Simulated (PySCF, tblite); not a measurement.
# 3-Nitrotoluene: geometry, infrared bands, NMR shifts and electronic excitations

Aim: predict the infrared bands, NMR shifts and electronic excitations of 3-Nitrotoluene (`Cc1cccc([N+](=O)[O-])c1`).

Computed with tblite 0.8.0 and PySCF 2.14.0, with density-fitted response routines of our own, on a single molecule in the gas phase. Atoms are numbered from 0 throughout.

**1. The molecule as given**

17 atoms, charge 0, multiplicity 1; geometry from: force field or distance geometry start.

Bonds of the start (Å): C0–C1 1.49, C1–C2 1.37, C2–C3 1.38, C3–C4 1.39, C4–C5 1.38, C5–N6 1.43, N6–O7 1.27, N6–O8 1.39, C5–C9 1.37, C9–C1 1.39, C0–H10 1.13, C0–H11 1.10, C0–H12 1.12, C2–H13 1.11, C3–H14 1.08, C4–H15 1.09, C9–H16 1.08.

**2. Optimising the geometry with GFN2-xTB**

What the job is given:

```
{"job": {"kind": "relax", "xc": "GFN2-xTB", "basis": "xTB"}, "charge": 0, "multiplicity": 1}
C     -2.402600    -0.707300     0.296300
C     -1.078900    -0.062200     0.075800
C     -0.915700     1.269200    -0.201500
C      0.313300     1.852100    -0.405500
C      1.421700     1.028700    -0.282600
C      1.298500    -0.314900    -0.002900
N      2.474900    -1.116100     0.097400
O      2.355600    -2.348000     0.372100
O      3.741700    -0.565600    -0.088000
C      0.053500    -0.858300     0.190500
H     -2.960500    -0.691600    -0.687200
H     -2.300600    -1.767500     0.561500
H     -3.045300    -0.115600     0.997300
H     -1.800600     1.927100    -0.294300
H      0.452900     2.900500    -0.623400
H      2.393400     1.498800    -0.432400
H     -0.008400    -1.917200     0.416900
```

On the command line:

```bash
$ OMP_NUM_THREADS=1 python probes_run.py task.json out
```

This one command runs all jobs of the session in turn.

**Question.** This job is followed by: GFN2-xTB harmonic vibrations, gas phase; PBE0-D3(BJ)/def2-SVP geometry optimisation, gas phase; GIAO PBE0/pcSseg-1 NMR shielding, non-relativistic, gas phase; TDDFT CAM-B3LYP/def2-SVPD, vertical, gas phase, core orbitals frozen in the response; GIAO KT3/pcSseg-1 NMR shielding, non-relativistic, gas phase. What will the session give for the following? strongest single infrared mode (GFN2-xTB); zero-point energy (GFN2-xTB); point group; rotational constants (main isotopes); 13C shifts against TMS (PBE0/pcSseg-1); 1H shifts against TMS (PBE0/pcSseg-1, means over atoms taken as alike); 15N shifts against NH3 (PBE0/pcSseg-1); 17O shifts against H2O (PBE0/pcSseg-1, means over atoms taken as alike); lowest singlet (CAM-B3LYP/def2-SVPD); brightest single state of those computed; lowest triplet; vertical ionisation energy (ΔSCF); vertical electron affinity (ΔSCF); range of the shift of O7.

**Answer**, as computed:

| quantity | value |
| --- | --- |
| strongest single infrared mode (GFN2-xTB) | 1340 cm⁻¹, 384 km/mol |
| zero-point energy (GFN2-xTB) | 79.7 kcal/mol |
| point group | C1 |
| rotational constants (main isotopes) | 2.68, 0.99, 0.73 GHz |
| 13C shifts against TMS (PBE0/pcSseg-1) | 152.4, 144.6, 141.1, 133.8, 130.2, 127.1, 23.0 ppm |
| 1H shifts against TMS (PBE0/pcSseg-1, means over atoms taken as alike) | 8.37, 8.37, 7.62, 7.56, 2.52 ppm |
| 15N shifts against NH3 (PBE0/pcSseg-1) | 393.9 ppm |
| 17O shifts against H2O (PBE0/pcSseg-1, means over atoms taken as alike) | 616.2 ppm |
| lowest singlet (CAM-B3LYP/def2-SVPD) | 4.08 eV (304 nm), f = 0.000 |
| brightest single state of those computed | state 10, 7.34 eV, f = 0.367 |
| lowest triplet | 3.41 eV |
| vertical ionisation energy (ΔSCF) | 9.63 eV |
| vertical electron affinity (ΔSCF) | 0.79 eV |
| range of the shift of O7 | 566.2 to 616.2 ppm |

**Reading.** Relaxing lowered the energy by 1.040 eV in 31 steps; the close pair that moved most is N6–O8, from 1.394 to 1.213 Å (GFN2-xTB). No mode is imaginary among the 45: a minimum at this level. Unscaled tight-binding wavenumbers are off by several per cent, some by more. Its intensities can rank the bands wrongly. Over 5 steps the energy fell by 0.043 eV; of the close pairs, C5–N6 changed most, 1.441 to 1.470 Å (PBE0/def2-SVP). At PBE0/pcSseg-1: Shielding is most anisotropic at O7, O8 (span 840 ppm, paramagnetic term -679 ppm). NICS(1)zz of -27 ppm above the planar ring from C1 marks a diatropic (aromatic) ring current. The lowest singlet, at 4.08 eV, is HOMO−2→LUMO 0.90, HOMO−2→LUMO+2 0.09 and is dark; of the 10 states computed, the strongest absorption comes from state 10 at 7.34 eV (the last computed, so partners may be missing). The lowest triplet lies 0.66 eV below the lowest singlet (triplets in Tamm-Dancoff, singlets in full TDDFT). ΔSCF puts the ionisation energy at 9.63 eV, 0.64 eV above −ε(HOMO). In ppm, O7 (with its like atoms) moves most: its shift spreads over 50.0 ppm, from 566.2 (KT3/pcSseg-1) to 616.2 (PBE0/pcSseg-1).

Wall times with 17 atoms in the input: PBE0/pcSseg-1 NMR shielding in PySCF, 23 s; KT3/pcSseg-1 NMR shielding in PySCF, 34 s; PBE0-D3(BJ)/def2-SVP geometry optimisation in PySCF, 60 s; TDDFT CAM-B3LYP/def2-SVPD in PySCF, 3.4 min. They ran on one thread of AMD EPYC 9R45. The hosts were shared, so the times are rough.
